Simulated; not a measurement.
# BaLi15O8: the cost of one run

Method: DFT, PBE, plane-wave PAW, default files, scalar-relativistic, as far as a step names no other.

## 1. The system as given

It takes space group F-43m (No. 216, cubic). The conventional cell has a = 9.307 Å, b = 9.307 Å, c = 9.307 Å, α = 90.00°, β = 90.00°, γ = 90.00°. Around Ba (site symmetry -43m) lie 4 O at 2.02 Å. Li (site symmetry 2mm) is surrounded by 4 O at 2.02 Å. Around Li (site symmetry -43m) lie 4 O at 2.02 Å. O (site symmetry 3m) is surrounded by 8 Li at 2.02 Å. O (site symmetry 3m) has 1 Ba at 2.02 Å and 7 Li at 2.02 Å as nearest neighbours.

As a file:

```cif
data_structure
_symmetry_space_group_name_H-M 'F-43m'
_symmetry_Int_Tables_number 216
_cell_length_a 9.3074
_cell_length_b 9.3074
_cell_length_c 9.3074
_cell_angle_alpha 90.000
_cell_angle_beta 90.000
_cell_angle_gamma 90.000
_cell_volume 806.28
loop_
_atom_site_label
_atom_site_type_symbol
_atom_site_symmetry_multiplicity
_atom_site_Wyckoff_symbol
_atom_site_fract_x
_atom_site_fract_y
_atom_site_fract_z
_atom_site_occupancy
Ba1 Ba 4 d 0.75000 0.25000 0.25000 1
Li1 Li 24 f 0.00000 0.25000 0.50000 1
Li2 Li 4 c 0.75000 0.25000 0.75000 1
Li3 Li 4 a 0.50000 0.50000 0.00000 1
Li4 Li 24 g 0.75000 0.50000 0.25000 1
Li5 Li 4 b 0.50000 0.50000 0.50000 1
O1 O 16 e 0.37500 0.12500 0.37500 1
O2 O 16 e 0.37500 0.37500 0.62500 1
```

Atom 1 of the input is the impurity.

## 2. Single point at the given positions

Contents of input.yaml:

```yaml
crystal:
  lattice:
    - [0.0, 4.6537087638, 4.6537087638]
    - [4.6537087638, 0.0, 4.6537087638]
    - [4.6537087638, 4.6537087638, 0.0]
  atoms:
    - { symbol: Ba, position: [0.375, 0.375, 0.375] }
    - { symbol: Li, position: [0.375, 0.375, 0.875] }
    - { symbol: Li, position: [0.375, 0.875, 0.375] }
    - { symbol: Li, position: [0.375, 0.875, 0.875] }
    - { symbol: Li, position: [0.875, 0.375, 0.375] }
    - { symbol: Li, position: [0.875, 0.375, 0.875] }
    - { symbol: Li, position: [0.875, 0.875, 0.375] }
    - { symbol: Li, position: [0.875, 0.875, 0.875] }
    - { symbol: Li, position: [0.125, 0.125, 0.125] }
    - { symbol: Li, position: [0.125, 0.125, 0.625] }
    - { symbol: Li, position: [0.125, 0.625, 0.125] }
    - { symbol: Li, position: [0.125, 0.625, 0.625] }
    - { symbol: Li, position: [0.625, 0.125, 0.125] }
    - { symbol: Li, position: [0.625, 0.125, 0.625] }
    - { symbol: Li, position: [0.625, 0.625, 0.125] }
    - { symbol: Li, position: [0.625, 0.625, 0.625] }
    - { symbol: O, position: [0.0, 0.0, 0.0] }
    - { symbol: O, position: [0.0, 0.0, 0.5] }
    - { symbol: O, position: [0.0, 0.5, 0.0] }
    - { symbol: O, position: [0.0, 0.5, 0.5] }
    - { symbol: O, position: [0.5, 0.0, 0.0] }
    - { symbol: O, position: [0.5, 0.0, 0.5] }
    - { symbol: O, position: [0.5, 0.5, 0.0] }
    - { symbol: O, position: [0.5, 0.5, 0.5] }
total_charge: 1
kpoints:
  mp_grid: { grid: [4, 4, 4] }
scf:
  occupations: { method: fermi_dirac, width: 0.01 }
hamiltonian:
  xc: pbe
  pseudopotentials: { kind: paw }
output:
  forces: true
  stress: true
  populations: true
  efg:
    quadrupole_moments_barn: { Ba: 0.236, Li: -0.0401, O: -0.02558 }
    contact_densities: true
```

The run is started by

```
dft run input.yaml --threads 1 --pin off --max-ram 2560MiB --backend cpu --events-out ev --progress --plain --runs-dir out
```

**Question.** How long does this run take on 1 thread of Arm Neoverse V2, shared host, and how much memory does it need?

About 15 s, with a peak of 0.49 GiB.
